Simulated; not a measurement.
# YF: a trial structure relaxed, part 2 of 3

Where does YF go from the start given, CuPt (L1_1) type (R-3m, No. 166)?

DFT PBE, scalar-relativistic, plane waves, PAW.

**4. Relaxing cell and atoms**

The input, input.yaml:

```yaml
crystal:
  lattice:
    - [1.6458301247, 0.9502204655, 3.765118155]
    - [-1.6458301247, 0.9502204655, 3.765118155]
    - [0.0, -1.900440931, 3.765118155]
  atoms:
    - { symbol: "Y", position: [0.0, 0.0, 0.0] }
    - { symbol: F, position: [0.5, 0.5, 0.5] }
basis:
  ecutwfc: 420
kpoints:
  mp_grid: { grid: [18, 18, 18] }
hamiltonian:
  xc: pbe
scf:
  occupations: { method: gaussian, width: 0.1 }
output:
  forces: true
  stress: true
  eigenvalues: true
relax:
  adjacent_minimum: "off"
  f_tol: 0.01
  max_steps: 80
  cell: { stress_tol: 0.05 }
```

The run is started by

```bash
$ dft run input.yaml --threads 1 --pin off --max-ram 2560MiB --backend cpu --events-out ev --progress --plain --runs-dir out
```

Standard output:

```text
Warning: RAYON_NUM_THREADS=1 ignored (pool sized by the plan → 1); use --threads N
Engine: dft, x86_64-unknown-linux-gnu
Pseudopotentials: kind: paw
Pseudopotential: Y, paw, valence charge 11, recommended cutoff 420 eV (normal), Y.paw
Pseudopotential: F, paw, valence charge 7, recommended cutoff 420 eV (normal), F.paw
Functional definition: PBE
  parameter kappa = 0.804
  parameter beta = 0.06672455060314922
  exchange = pbe_x(kappa = kappa, mu = beta*pi^2/3)
  correlation = pbe_c(beta = beta)
Crystal: 2 atoms, lattice volume = 35.330 Å³
Basis set: ecut = 420 eV, 685 PW (Γ), exchange–correlation on 60×60×60 points (8 copies of the dense FFT grid, shifted against one another)
Bands: 13, of which v1, the nominal top of the filled ones, is band 9 counted from 1 (8 counted from 0)
Symmetry: 12 space group operations
Space group: R-3m (ITA 166), of the structure as read, at distance tolerance 3.3e-5 Å
k-points: 580 of 5832
Non-local potential: Y, projectors of the file, l = 0: 3, l = 1: 2, l = 2: 2, l = 3: 1
Non-local potential: F, projectors of the file, l = 0: 2, l = 1: 2, l = 2: 1
PAW form: soft (Blöchl's): semilocal exchange-correlation on the pseudo side does not see the compensation charge
PAW one-centre angular grid: Y, 590 points (default); XC on 64 Gauss nodes
PAW one-centre angular grid: F, 110 points (default); XC on 64 Gauss nodes
Initial density: superposition of atomic densities (neutral atoms: chi_scale 0, normalization atom), corrected by the library's trained network
Initial wavefunctions: pseudopotential atomic-orbital guess
Functional: x = pbe(κ = 0.804, μ = 0.2195149727645171), c = pbe(β = 0.06672455060314922)
SCF iter   1: F=—  HF=-4658.337577 eV  |F-HF|=—  |Δ(HF+E_count)|=         —  Δρ=5.77e-3  dr2=1.40e-2  ethr=1.77e-3  ⟨swp⟩=5.1  Hψ=36866  notcnv=0
preconditioner: auto → none  [metal: Δε(μ)=0.012 eV  Ē_g=8.253 eV  σ=0.100 eV  W_gap=0.07  n_scr=8 (ndim 8)  ℏωp=17.7 eV  f_vac=0.000  D(μ)=0.96/eV (n_scr^D=2)  sad-step TF]
SCF iter   2: F=—  HF=-4658.336496 eV  |F-HF|=—  |Δ(HF+E_count)|=   1.08e-3  Δρ=3.64e-3  dr2=7.81e-3  ethr=7.79e-5  ⟨swp⟩=1.0  Hψ=12180  notcnv=0
SCF iter   3: F=—  HF=-4658.335273 eV  |F-HF|=—  |Δ(HF+E_count)|=   1.22e-3  Δρ=1.71e-3  dr2=1.19e-3  ethr=4.34e-5  ⟨swp⟩=2.0  Hψ=9486  notcnv=0
SCF iter   4: F=—  HF=-4658.334996 eV  |F-HF|=—  |Δ(HF+E_count)|=   2.78e-4  Δρ=4.57e-4  dr2=3.99e-5  ethr=6.62e-6  ⟨swp⟩=2.2  Hψ=9361  notcnv=0
SCF iter   5: F=—  HF=-4658.335002 eV  |F-HF|=—  |Δ(HF+E_count)|=   6.78e-6  Δρ=1.15e-4  dr2=4.09e-6  ethr=2.22e-7  ⟨swp⟩=2.0  Hψ=11557  notcnv=0
SCF iter   6: F=—  HF=-4658.335001 eV  |F-HF|=—  |Δ(HF+E_count)|=   1.41e-6  Δρ=3.58e-5  dr2=3.49e-7  ethr=2.27e-8  ⟨swp⟩=2.2  Hψ=12052  notcnv=0
SCF iter   7: F=-4658.335001 eV  HF=-4658.335001 eV  |F-HF|=5.47e-9  |Δ(HF+E_count)|=   8.81e-8  Δρ=5.81e-6  dr2=9.74e-9  ethr=5.56e-10  ⟨swp⟩=4.2  Hψ=23655  notcnv=0
the search or the solves at the SCF's close seem to have found levels that the self-consistency loop had missed (the run counts 2). By its estimate they hold under 1e-12 electrons; where the run keeps them, the occupations were computed again with them
SCF 1 converged in 7 iterations: F = -4658.335001 eV  dr2 = 9.74e-9
relax step   1: F+E_penalty+E_count = -4658.33500093 eV  Δ(F+E_penalty+E_count) = +0.000e0 eV  max|allowed force component| = 2.630e-29 eV/Å  Δτ_max = 0.0000 Å  P = -0.421 GPa  Ω = 35.330 Å³  (7 SCF iters, dr2 threshold 1.00e-7 eV, accepted)
Crystal: 2 atoms, lattice volume = 35.024 Å³
Basis set: ecut = 420 eV, 679 PW (Γ), exchange–correlation on 60×60×60 points (8 copies of the dense FFT grid, shifted against one another)
Initial density: handed on by an earlier stage of this run
Initial wavefunctions: those handed on with the density
iter 1 solved again at ethr=8.97e-6 eV; its pass at ethr=3.10e-3 eV (dr2=1.61e-3 eV) is discarded
SCF iter   1: F=—  HF=-4658.337284 eV  |F-HF|=—  |Δ(HF+E_count)|=         —  Δρ=1.99e-3  dr2=1.55e-3  ethr=8.97e-6  ⟨swp⟩=2.0  Hψ=48053  notcnv=0
preconditioner: auto → none  [metal: Δε(μ)=0.006 eV  Ē_g=8.399 eV  σ=0.100 eV  W_gap=0.04  n_scr=8 (ndim 8)  ℏωp=17.7 eV  f_vac=0.000  D(μ)=1.14/eV (n_scr^D=8)]
SCF iter   2: F=—  HF=-4658.336910 eV  |F-HF|=—  |Δ(HF+E_count)|=   3.74e-4  Δρ=7.11e-4  dr2=1.53e-4  ethr=8.60e-6  ⟨swp⟩=2.4  Hψ=10427  notcnv=0
SCF iter   3: F=—  HF=-4658.336885 eV  |F-HF|=—  |Δ(HF+E_count)|=   2.50e-5  Δρ=1.86e-4  dr2=9.50e-6  ethr=8.51e-7  ⟨swp⟩=2.2  Hψ=10126  notcnv=0
iter 4 did not close the SCF: its close was put off for the readings that it lacked (scf_convergence_deferred on its scf_iter line)
SCF iter   4: F=-4658.336886 eV  HF=-4658.336886 eV  |F-HF|=3.72e-8  |Δ(HF+E_count)|=   8.42e-7  Δρ=2.87e-5  dr2=1.51e-7  ethr=5.28e-8  ⟨swp⟩=2.2  Hψ=9734  notcnv=0
iter 5 did not close the SCF: its close was put off for the readings that it lacked (scf_convergence_deferred on its scf_iter line)
SCF iter   5: F=-4658.336886 eV  HF=-4658.336886 eV  |F-HF|=3.80e-9  |Δ(HF+E_count)|=   8.05e-8  Δρ=6.41e-6  dr2=7.43e-9  ethr=8.38e-10  ⟨swp⟩=2.2  Hψ=11257  notcnv=0
SCF iter   6: F=-4658.336886 eV  HF=-4658.336886 eV  |F-HF|=9.09e-12  |Δ(HF+E_count)|=   5.03e-9  Δρ=4.80e-7  dr2=3.19e-11  ethr=4.13e-11  ⟨swp⟩=1.8  Hψ=22852  notcnv=0
SCF 2 converged in 6 iterations: F = -4658.336886 eV  dr2 = 3.19e-11
relax step   2: F+E_penalty+E_count = -4658.33688595 eV  Δ(F+E_penalty+E_count) = -1.885e-3 eV  max|allowed force component| = 1.262e-29 eV/Å  Δτ_max = 0.0000 Å  P = -0.034 GPa  Ω = 35.024 Å³  energy of the carried Pulay correction = +6.848e-4 eV  (6 SCF iters, dr2 threshold 2.00e-7 eV, accepted)
Crystal: 2 atoms, lattice volume = 34.967 Å³
iter 1 solved again at ethr=6.93e-7 eV; its pass at ethr=3.10e-3 eV (dr2=1.25e-4 eV) is discarded
SCF iter   1: F=—  HF=-4658.337062 eV  |F-HF|=—  |Δ(HF+E_count)|=         —  Δρ=4.86e-4  dr2=1.46e-4  ethr=6.93e-7  ⟨swp⟩=2.1  Hψ=46012  notcnv=0
preconditioner: auto → none  [metal: Δε(μ)=0.002 eV  Ē_g=8.428 eV  σ=0.100 eV  W_gap=0.01  n_scr=8 (ndim 8)  ℏωp=17.8 eV  f_vac=0.000  D(μ)=1.09/eV (n_scr^D=8)]
SCF iter   2: F=—  HF=-4658.337020 eV  |F-HF|=—  |Δ(HF+E_count)|=   4.19e-5  Δρ=1.33e-4  dr2=1.01e-5  ethr=6.93e-7  ⟨swp⟩=2.4  Hψ=10935  notcnv=0
SCF iter   3: F=—  HF=-4658.337017 eV  |F-HF|=—  |Δ(HF+E_count)|=   2.78e-6  Δρ=3.41e-5  dr2=3.15e-7  ethr=5.64e-8  ⟨swp⟩=2.1  Hψ=10177  notcnv=0
iter 4 did not close the SCF: its close was put off for the readings that it lacked (scf_convergence_deferred on its scf_iter line)
SCF iter   4: F=-4658.337017 eV  HF=-4658.337017 eV  |F-HF|=7.90e-9  |Δ(HF+E_count)|=   3.26e-9  Δρ=1.07e-5  dr2=1.90e-8  ethr=1.75e-9  ⟨swp⟩=2.3  Hψ=11182  notcnv=0
iter 5 did not close the SCF: its close was put off for the readings that it lacked (scf_convergence_deferred on its scf_iter line)
SCF iter   5: F=-4658.337017 eV  HF=-4658.337017 eV  |F-HF|=2.91e-10  |Δ(HF+E_count)|=   1.23e-9  Δρ=1.51e-6  dr2=3.89e-10  ethr=1.06e-10  ⟨swp⟩=2.0  Hψ=11721  notcnv=0
SCF iter   6: F=-4658.337017 eV  HF=-4658.337017 eV  |F-HF|=1.82e-12  |Δ(HF+E_count)|=  3.66e-10  Δρ=2.42e-7  dr2=7.09e-12  ethr=2.16e-12  ⟨swp⟩=1.6  Hψ=22216  notcnv=0
the search or the solves at the SCF's close seem to have found levels that the self-consistency loop had missed (the run counts 1). By its estimate they hold under 1e-12 electrons; where the run keeps them, the occupations were computed again with them
SCF 3 converged in 6 iterations: F = -4658.337017 eV  dr2 = 7.09e-12
relax step   3: F+E_penalty+E_count = -4658.33701744 eV  Δ(F+E_penalty+E_count) = -1.315e-4 eV  max|allowed force component| = 1.262e-29 eV/Å  Δτ_max = 0.0000 Å  P = +0.074 GPa  Ω = 34.967 Å³  energy of the carried Pulay correction = +8.023e-4 eV  (6 SCF iters, dr2 threshold 2.10e-8 eV, accepted)
Crystal: 2 atoms, lattice volume = 35.009 Å³
iter 1 solved again at ethr=1.94e-7 eV; its pass at ethr=3.10e-3 eV (dr2=3.49e-5 eV) is discarded
SCF iter   1: F=—  HF=-4658.336952 eV  |F-HF|=—  |Δ(HF+E_count)|=         —  Δρ=2.57e-4  dr2=3.78e-5  ethr=1.94e-7  ⟨swp⟩=2.6  Hψ=45777  notcnv=0
preconditioner: auto → none  [metal: Δε(μ)=0.005 eV  Ē_g=8.437 eV  σ=0.100 eV  W_gap=0.03  n_scr=8 (ndim 8)  ℏωp=17.8 eV  f_vac=0.000  D(μ)=1.11/eV (n_scr^D=8)]
SCF iter   2: F=—  HF=-4658.336942 eV  |F-HF|=—  |Δ(HF+E_count)|=   9.98e-6  Δρ=6.88e-5  dr2=3.01e-6  ethr=1.94e-7  ⟨swp⟩=2.3  Hψ=9384  notcnv=0
SCF iter   3: F=—  HF=-4658.336941 eV  |F-HF|=—  |Δ(HF+E_count)|=   1.57e-6  Δρ=1.89e-5  dr2=1.45e-7  ethr=1.67e-8  ⟨swp⟩=2.2  Hψ=9167  notcnv=0
iter 4 did not close the SCF: its close was put off for the readings that it lacked (scf_convergence_deferred on its scf_iter line)
SCF iter   4: F=-4658.336940 eV  HF=-4658.336940 eV  |F-HF|=2.41e-9  |Δ(HF+E_count)|=   3.73e-8  Δρ=6.21e-6  dr2=6.31e-9  ethr=8.07e-10  ⟨swp⟩=2.2  Hψ=10065  notcnv=0
iter 5 did not close the SCF: its close was put off for the readings that it lacked (scf_convergence_deferred on its scf_iter line)
SCF iter   5: F=-4658.336940 eV  HF=-4658.336940 eV  |F-HF|=5.46e-11  |Δ(HF+E_count)|=  8.65e-10  Δρ=8.77e-7  dr2=1.29e-10  ethr=3.51e-11  ⟨swp⟩=2.0  Hψ=11852  notcnv=0
SCF iter   6: F=-4658.336940 eV  HF=-4658.336940 eV  |F-HF|=2.73e-12  |Δ(HF+E_count)|=  8.00e-11  Δρ=1.32e-7  dr2=1.91e-12  ethr=1.00e-12  ⟨swp⟩=1.0  Hψ=21037  notcnv=0
SCF 4 converged in 6 iterations: F = -4658.336940 eV  dr2 = 1.91e-12
relax step   4: F+E_penalty+E_count = -4658.33694049 eV  Δ(F+E_penalty+E_count) = +7.695e-5 eV  max|allowed force component| = 3.366e-29 eV/Å  Δτ_max = 0.0000 Å  P = +0.003 GPa  Ω = 35.009 Å³  energy of the carried Pulay correction = +7.129e-4 eV  (6 SCF iters, dr2 threshold 2.20e-8 eV, accepted)
Initial wavefunctions: pseudopotential atomic-orbital guess (no wavefunctions were taken with the density)
iter 1 solved again at ethr=2.48e-7 eV; its pass at ethr=3.10e-3 eV (dr2=4.46e-5 eV) is discarded
SCF iter   1: F=—  HF=-4658.336319 eV  |F-HF|=—  |Δ(HF+E_count)|=         —  Δρ=8.47e-5  dr2=3.48e-7  ethr=2.48e-7  ⟨swp⟩=3.3  Hψ=58792  notcnv=0
preconditioner: auto → none  [metal: Δε(μ)=0.006 eV  Ē_g=8.431 eV  σ=0.100 eV  W_gap=0.04  n_scr=8 (ndim 8)  ℏωp=17.8 eV  f_vac=0.000  D(μ)=1.11/eV (n_scr^D=8)]
SCF iter   2: F=—  HF=-4658.336320 eV  |F-HF|=—  |Δ(HF+E_count)|=   5.21e-7  Δρ=3.70e-5  dr2=6.00e-8  ethr=1.93e-9  ⟨swp⟩=2.0  Hψ=11668  notcnv=0
SCF iter   3: F=—  HF=-4658.336320 eV  |F-HF|=—  |Δ(HF+E_count)|=   1.40e-7  Δρ=7.52e-6  dr2=2.61e-9  ethr=3.33e-10  ⟨swp⟩=2.1  Hψ=11142  notcnv=0
SCF iter   4: F=—  HF=-4658.336320 eV  |F-HF|=—  |Δ(HF+E_count)|=   6.66e-9  Δρ=7.17e-7  dr2=3.92e-11  ethr=1.45e-11  ⟨swp⟩=2.0  Hψ=12148  notcnv=0
iter 5 did not close the SCF: its close was put off for the readings that it lacked (scf_convergence_deferred on its scf_iter line)
SCF iter   5: F=-4658.336320 eV  HF=-4658.336320 eV  |F-HF|=9.09e-13  |Δ(HF+E_count)|=  8.55e-11  Δρ=1.16e-7  dr2=1.72e-12  ethr=1.00e-12  ⟨swp⟩=1.0  Hψ=7540  notcnv=0
SCF iter   6: F=-4658.336320 eV  HF=-4658.336320 eV  |F-HF|=9.09e-13  |Δ(HF+E_count)|=  9.09e-13  Δρ=1.02e-8  dr2=1.99e-14  ethr=1.00e-12  ⟨swp⟩=3.0  Hψ=27444  notcnv=0
SCF 5 converged in 6 iterations: F = -4658.336320 eV  dr2 = 1.99e-14
relax step   5: F+E_penalty+E_count = -4658.33631998 eV  Δ(F+E_penalty+E_count) = +6.205e-4 eV  max|allowed force component| = 3.366e-29 eV/Å  Δτ_max = 0.0000 Å  P = -0.035 GPa  Ω = 35.009 Å³  stress off target by 7.35e-2 GPa  SCF on the basis re-selected at this cell (its energy is not comparable with the rows above)  (6 SCF iters)
basis re-selected at this cell: Δ(F+E_penalty+E_count) = +6.205e-4 eV, ΔP = -0.038 GPa vs the last step (what re-selecting the basis moved, of the pressure what is left beyond the Pulay correction that the steps carried, after the strain that the cell walked since its last selection, with what the two solves' SCF thresholds leave and, on support functions, any second-order correction that the steps lacked; it is no measure of the basis error at this ecutwfc). This SCF's stress stands 7.35e-2 GPa from its target on what of the cell is left free (relax.cell.stress_tol is 5.00e-2 GPa) and its largest allowed force component is 3.37e-29 eV/Å (relax.f_tol is 1.00e-2 eV/Å): not within both, so this SCF does not close the relaxation
Crystal: 2 atoms, lattice volume = 34.985 Å³
iter 1 solved again at ethr=3.59e-8 eV; its pass at ethr=3.10e-3 eV (dr2=6.45e-6 eV) is discarded
SCF iter   1: F=—  HF=-4658.336380 eV  |F-HF|=—  |Δ(HF+E_count)|=         —  Δρ=1.35e-4  dr2=7.35e-6  ethr=3.59e-8  ⟨swp⟩=2.3  Hψ=46329  notcnv=0
preconditioner: auto → none  [metal: Δε(μ)=0.005 eV  Ē_g=8.434 eV  σ=0.100 eV  W_gap=0.03  n_scr=8 (ndim 8)  ℏωp=17.8 eV  f_vac=0.000  D(μ)=1.11/eV (n_scr^D=8)]
SCF iter   2: F=—  HF=-4658.336378 eV  |F-HF|=—  |Δ(HF+E_count)|=   1.47e-6  Δρ=4.57e-5  dr2=7.49e-7  ethr=3.59e-8  ⟨swp⟩=2.2  Hψ=9975  notcnv=0
SCF iter   3: F=—  HF=-4658.336378 eV  |F-HF|=—  |Δ(HF+E_count)|=   2.07e-7  Δρ=1.19e-5  dr2=5.02e-8  ethr=4.16e-9  ⟨swp⟩=2.2  Hψ=11133  notcnv=0
iter 4 did not close the SCF: its close was put off for the readings that it lacked (scf_convergence_deferred on its scf_iter line)
SCF iter   4: F=-4658.336378 eV  HF=-4658.336378 eV  |F-HF|=1.42e-10  |Δ(HF+E_count)|=   3.84e-9  Δρ=1.86e-6  dr2=6.15e-10  ethr=2.79e-10  ⟨swp⟩=2.2  Hψ=10196  notcnv=0
iter 5 did not close the SCF: its close was put off for the readings that it lacked (scf_convergence_deferred on its scf_iter line)
SCF iter   5: F=-4658.336378 eV  HF=-4658.336378 eV  |F-HF|=8.19e-12  |Δ(HF+E_count)|=  3.12e-10  Δρ=2.86e-7  dr2=1.32e-11  ethr=3.41e-12  ⟨swp⟩=2.3  Hψ=11037  notcnv=0
SCF iter   6: F=-4658.336378 eV  HF=-4658.336378 eV  |F-HF|=0.00e0  |Δ(HF+E_count)|=  1.09e-11  Δρ=3.11e-8  dr2=1.52e-13  ethr=1.00e-12  ⟨swp⟩=1.0  Hψ=17418  notcnv=0
SCF 6 converged in 6 iterations: F = -4658.336378 eV  dr2 = 1.52e-13
relax step   6: F+E_penalty+E_count = -4658.33637828 eV  Δ(F+E_penalty+E_count) = -5.830e-5 eV  max|allowed force component| = 1.052e-30 eV/Å  Δτ_max = 0.0000 Å  P = -0.003 GPa  Ω = 34.985 Å³  energy of the carried Pulay correction = +5.236e-5 eV  (6 SCF iters, dr2 threshold 1.35e-8 eV, accepted)
iter 1 solved again at ethr=2.33e-7 eV; its pass at ethr=3.10e-3 eV (dr2=4.19e-5 eV) is discarded
SCF iter   1: F=—  HF=-4658.336328 eV  |F-HF|=—  |Δ(HF+E_count)|=         —  Δρ=6.22e-6  dr2=2.12e-9  ethr=2.33e-7  ⟨swp⟩=3.3  Hψ=58921  notcnv=0
eigensolver tolerance schedule: the retry pair's looser diagonalisation over-reported the residual by 19761.67 of it (diagonalisation noise at an unbounded share of the residual, at the tolerance the schedule requests for it); recorded, not acted on — ethr = c·dr2/N_el stays at c = 1.0e-1
SCF iter   2: F=—  HF=-4658.336328 eV  |F-HF|=—  |Δ(HF+E_count)|=   3.94e-7  Δρ=2.95e-6  dr2=4.97e-10  ethr=1.18e-11  ⟨swp⟩=2.9  Hψ=14995  notcnv=0
SCF iter   3: F=—  HF=-4658.336328 eV  |F-HF|=—  |Δ(HF+E_count)|=  6.17e-10  Δρ=9.80e-7  dr2=4.07e-11  ethr=2.76e-12  ⟨swp⟩=2.9  Hψ=13275  notcnv=0
iter 4 did not close the SCF: its close was put off for the readings that it lacked (scf_convergence_deferred on its scf_iter line)
SCF iter   4: F=-4658.336328 eV  HF=-4658.336328 eV  |F-HF|=1.82e-12  |Δ(HF+E_count)|=  1.06e-10  Δρ=7.47e-8  dr2=1.08e-12  ethr=1.00e-12  ⟨swp⟩=1.0  Hψ=7562  notcnv=0
iter 5 did not close the SCF: its close was put off for the readings that it lacked (scf_convergence_deferred on its scf_iter line)
SCF iter   5: F=-4658.336328 eV  HF=-4658.336328 eV  |F-HF|=0.00e0  |Δ(HF+E_count)|=    0.00e0  Δρ=2.06e-8  dr2=6.34e-14  ethr=1.00e-12  ⟨swp⟩=1.0  Hψ=7540  notcnv=0
iter 6 did not close the SCF: its close was put off for the readings that it lacked (scf_convergence_deferred on its scf_iter line)
SCF iter   6: F=-4658.336328 eV  HF=-4658.336328 eV  |F-HF|=9.09e-13  |Δ(HF+E_count)|=  9.09e-13  Δρ=4.60e-9  dr2=3.42e-15  ethr=1.00e-12  ⟨swp⟩=1.0  Hψ=7540  notcnv=0
iter 7 did not close the SCF: its close was put off for the readings that it lacked (scf_convergence_deferred on its scf_iter line)
SCF iter   7: F=-4658.336328 eV  HF=-4658.336328 eV  |F-HF|=0.00e0  |Δ(HF+E_count)|=  1.82e-12  Δρ=3.84e-10  dr2=2.42e-17  ethr=1.00e-12  ⟨swp⟩=1.0  Hψ=7540  notcnv=0
SCF iter   8: F=-4658.336328 eV  HF=-4658.336328 eV  |F-HF|=1.82e-12  |Δ(HF+E_count)|=  9.09e-13  Δρ=1.36e-10  dr2=3.53e-18  ethr=1.00e-12  ⟨swp⟩=1.2  Hψ=17510  notcnv=0
SCF 7 converged in 8 iterations: F = -4658.336328 eV  dr2 = 3.53e-18
relax step   7: F+E_penalty+E_count = -4658.33632813 eV  Δ(F+E_penalty+E_count) = +5.016e-5 eV  max|allowed force component| = 5.259e-31 eV/Å  Δτ_max = 0.0000 Å  P = -0.005 GPa  Ω = 34.985 Å³  stress off target by 1.05e-2 GPa  SCF on the basis re-selected at this cell (its energy is not comparable with the rows above)  (8 SCF iters)
basis re-selected at this cell: Δ(F+E_penalty+E_count) = +5.016e-5 eV, ΔP = -0.002 GPa vs the last step (what re-selecting the basis moved, of the pressure what is left beyond the Pulay correction that the steps carried, after the strain that the cell walked since its last selection, with what the two solves' SCF thresholds leave and, on support functions, any second-order correction that the steps lacked; it is no measure of the basis error at this ecutwfc). This SCF's stress stands 1.05e-2 GPa from its target on what of the cell is left free (relax.cell.stress_tol is 5.00e-2 GPa) and its largest allowed force component is 5.26e-31 eV/Å (relax.f_tol is 1.00e-2 eV/Å): within both
SCF converged after 8 iterations
Free energy (F): -4658.336328 eV
Harris-Foulkes:  -4658.336328 eV  (|F-HF|=1.82e-12)
Internal energy: -4658.330769 eV  (E = F + TS)
E sigma→0 (E₀):  -4658.333548 eV
Entropy (-TS):   -0.005559 eV (-2.780 meV/atom)
Fermi energy:    11.982891 eV
--- Per-component energies (eV) ---
  E_band       = -113.457081
  E_kinetic    = 513.947593
  E_local      = -1062.761660  (includes V_loc(G=0)·N_el)
  E_nonlocal   = 123.945353
  E_hartree    = 366.599892
  E_xc         = -254.125690
  E_vxc        = -302.717351  (∫ρ·V_xc dr)
  E_paw        = -3025.725969  (= ΣΔE_a)
  E_vpaw       = -119.072841  (= ΣTr[D̂ρ^β])
  E_aug_tail   = 0.002040  (compensation charges beyond the density's cutoff)
  E_ewald      = -1320.212329
  E_smearing   = -0.005559  (= −TS)
  E_closure    = -0.000000  (closes the sum)
  Σ components = -4658.336328   (vs F -4658.336328, Δ=0.00e0)
--- Forces (eV/Å), atoms counted from 1 ---
  atom   1  Y      0.00000000    -0.00000000     0.00000000
  atom   2  F     -0.00000000     0.00000000     0.00000000
  max |Σ_I F_I| component: 1.05e-30 eV/Å
--- Stress (GPa, compression-positive) ---
       -0.001727       0.000000      -0.000000
        0.000000      -0.001727      -0.000000
       -0.000000      -0.000000      -0.010474
  P = ⅓ Tr σ = -0.0046 GPa (-0.046 kbar)
--- Band table (eV; the first three rows and the last of 580) ---
  k-point 0: bands = ["-31.5233", "-14.2070", "-11.6989", "-10.9748", "-10.9748", "4.2695", "4.7803", "4.7803", "8.8294", "11.6602", "13.3108", "13.3108", "15.3495"]
  k-point 1: bands = ["-31.5195", "-14.2103", "-11.6933", "-10.9969", "-10.9811", "4.2490", "4.7190", "4.7659", "8.9543", "11.7392", "13.2144", "13.3950", "15.2870"]
  k-point 2: bands = ["-31.5085", "-14.2200", "-11.6771", "-11.0592", "-10.9993", "4.1907", "4.5523", "4.7245", "9.3082", "11.9668", "12.9645", "13.6445", "15.1531"]
  k-point 579: bands = ["-31.5105", "-14.5831", "-11.2807", "-10.9779", "-10.9779", "3.3545", "4.5839", "4.5839", "10.4028", "13.7839", "13.7839", "13.8803", "16.4534"]
--- Relaxed structure (5 steps of the walk, 5 accepted, 2 SCFs on fresh bases) ---
  F+E_penalty+E_count = -4658.33632813 eV   max|allowed force component| = 5.259e-31 eV/Å   (the final SCF, on the basis selected at the relaxed cell)
  cell:  # Å, volume = 34.9850 Å³
    - [1.647222747519233, 0.9510244966955042, 3.722083920454117]
    - [-1.647222747519233, 0.9510244966955042, 3.722083920454117]
    - [-1.1501796173740832e-33, -1.9020489933910085, 3.722083920454117]
  atoms:
    - { symbol: Y, position: [1.692792054270747e-36, 1.692792054270747e-36, -3.5853962667674456e-36] }
    - { symbol: F, position: [0.5, 0.5, 0.5] }
```

Wall time 2.8 min (1 thread of Intel Xeon Platinum 8259CL at 2.50GHz (Skylake/Cascade Lake), shared host); peak memory 0.63 GiB.

Step by step:

```
step  energy from step 1 (eV/cell)  largest force component (eV/Å)  pressure (GPa)  volume (Å³)
   1                        0.0000                          0.0000           -0.42        35.33
   2                       -0.0019                          0.0000           -0.03        35.02
   3                       -0.0020                          0.0000            0.07        34.97
   4                       -0.0019                          0.0000            0.00        35.01
   5                       -0.0013                          0.0000           -0.04        35.01
   6                       -0.0014                          0.0000            0.00        34.98
   7                       -0.0013                          0.0000            0.00        34.98
```

Step 1 is the start. Steps 5, 7 each repeat the geometry before them on a plane-wave basis chosen anew, so the energy can jump there without any move.

Lengths and angles in the start's conventional setting:

|  | before | after | change |
| --- | --- | --- | --- |
| a (Å) | 3.292 | 3.294 | +0.1 % |
| b (Å) | 3.292 | 3.294 | +0.1 % |
| c (Å) | 11.295 | 11.166 | -1.1 % |
| volume (Å³/atom) | 17.66 | 17.49 | -1.0 % |
| shortest distance (Å) | 2.675 | 2.661 | -0.5 % |
| space group (0.01 Å) | R-3m | R-3m | same |

The run keeps the 12 symmetry operations of the start, so it could not have lowered the symmetry.

[end of part 2 of 3]
